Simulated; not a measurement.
# TlH3: the cost of one run

Computed with an electronic-structure code (DFT PBE, scalar-relativistic, plane waves, PAW, unless a step's input says otherwise).

## 1. The system as given

The structure is cubic, space group Pm-3n (No. 223). Conventional cell: a = 4.611 Å, b = 4.611 Å, c = 4.611 Å, α = 90.00°, β = 90.00°, γ = 90.00°. Tl (site symmetry m-3) is surrounded by 12 H at 2.58 Å. Around H (site symmetry -4m2) lie 2 H at 2.31 Å and 4 Tl at 2.58 Å.

Coordinates:

```xyz
8
Lattice="4.6110 0.0000 0.0000 0.0000 4.6110 0.0000 0.0000 0.0000 4.6110" Properties=species:S:1:pos:R:3 pbc="T T T"
Tl    0.0000    0.0000    0.0000
Tl    2.3055    2.3055    2.3055
H     0.0000    2.3055    1.1528
H     0.0000    2.3055    3.4583
H     1.1528    0.0000    2.3055
H     3.4583    0.0000    2.3055
H     2.3055    3.4583    0.0000
H     2.3055    1.1528    0.0000
```

(A quick probe on a coarse mesh, which set the mesh and smearing, is not shown.)

## 3. Rough relaxation on the coarse mesh

File input.yaml:

```yaml
crystal:
  lattice:
    - [4.6110146295, 0.0, 0.0]
    - [0.0, 4.6110146295, 0.0]
    - [0.0, 0.0, 4.6110146295]
  atoms:
    - { symbol: Tl, position: [0.0, 0.0, 0.0] }
    - { symbol: Tl, position: [0.5, 0.5, 0.5] }
    - { symbol: H, position: [0.0, 0.5, 0.25] }
    - { symbol: H, position: [0.0, 0.5, 0.75] }
    - { symbol: H, position: [0.25, 0.0, 0.5] }
    - { symbol: H, position: [0.75, 0.0, 0.5] }
    - { symbol: H, position: [0.5, 0.75, 0.0] }
    - { symbol: H, position: [0.5, 0.25, 0.0] }
basis:
  ecutwfc: 420
kpoints:
  mp_grid: { grid: [4, 4, 4] }
hamiltonian:
  xc: pbe
scf:
  occupations: { method: gaussian, width: 0.1 }
  lower_state_search: "off"
output:
  forces: true
  stress: true
  eigenvalues: true
relax:
  adjacent_minimum: "off"
  f_tol: 0.04
  max_steps: 70
  cell: { stress_tol: 0.4 }
```

Command:

```console
> dft run input.yaml --threads 1 --pin off --max-ram 2560MiB --backend cpu --events-out ev --progress --plain --runs-dir out
```

What time and memory should one allow on 1 thread of Intel Xeon Platinum 8259CL at 2.50GHz (Skylake/Cascade Lake), shared host?

About 10 s, with a peak of 0.39 GiB.
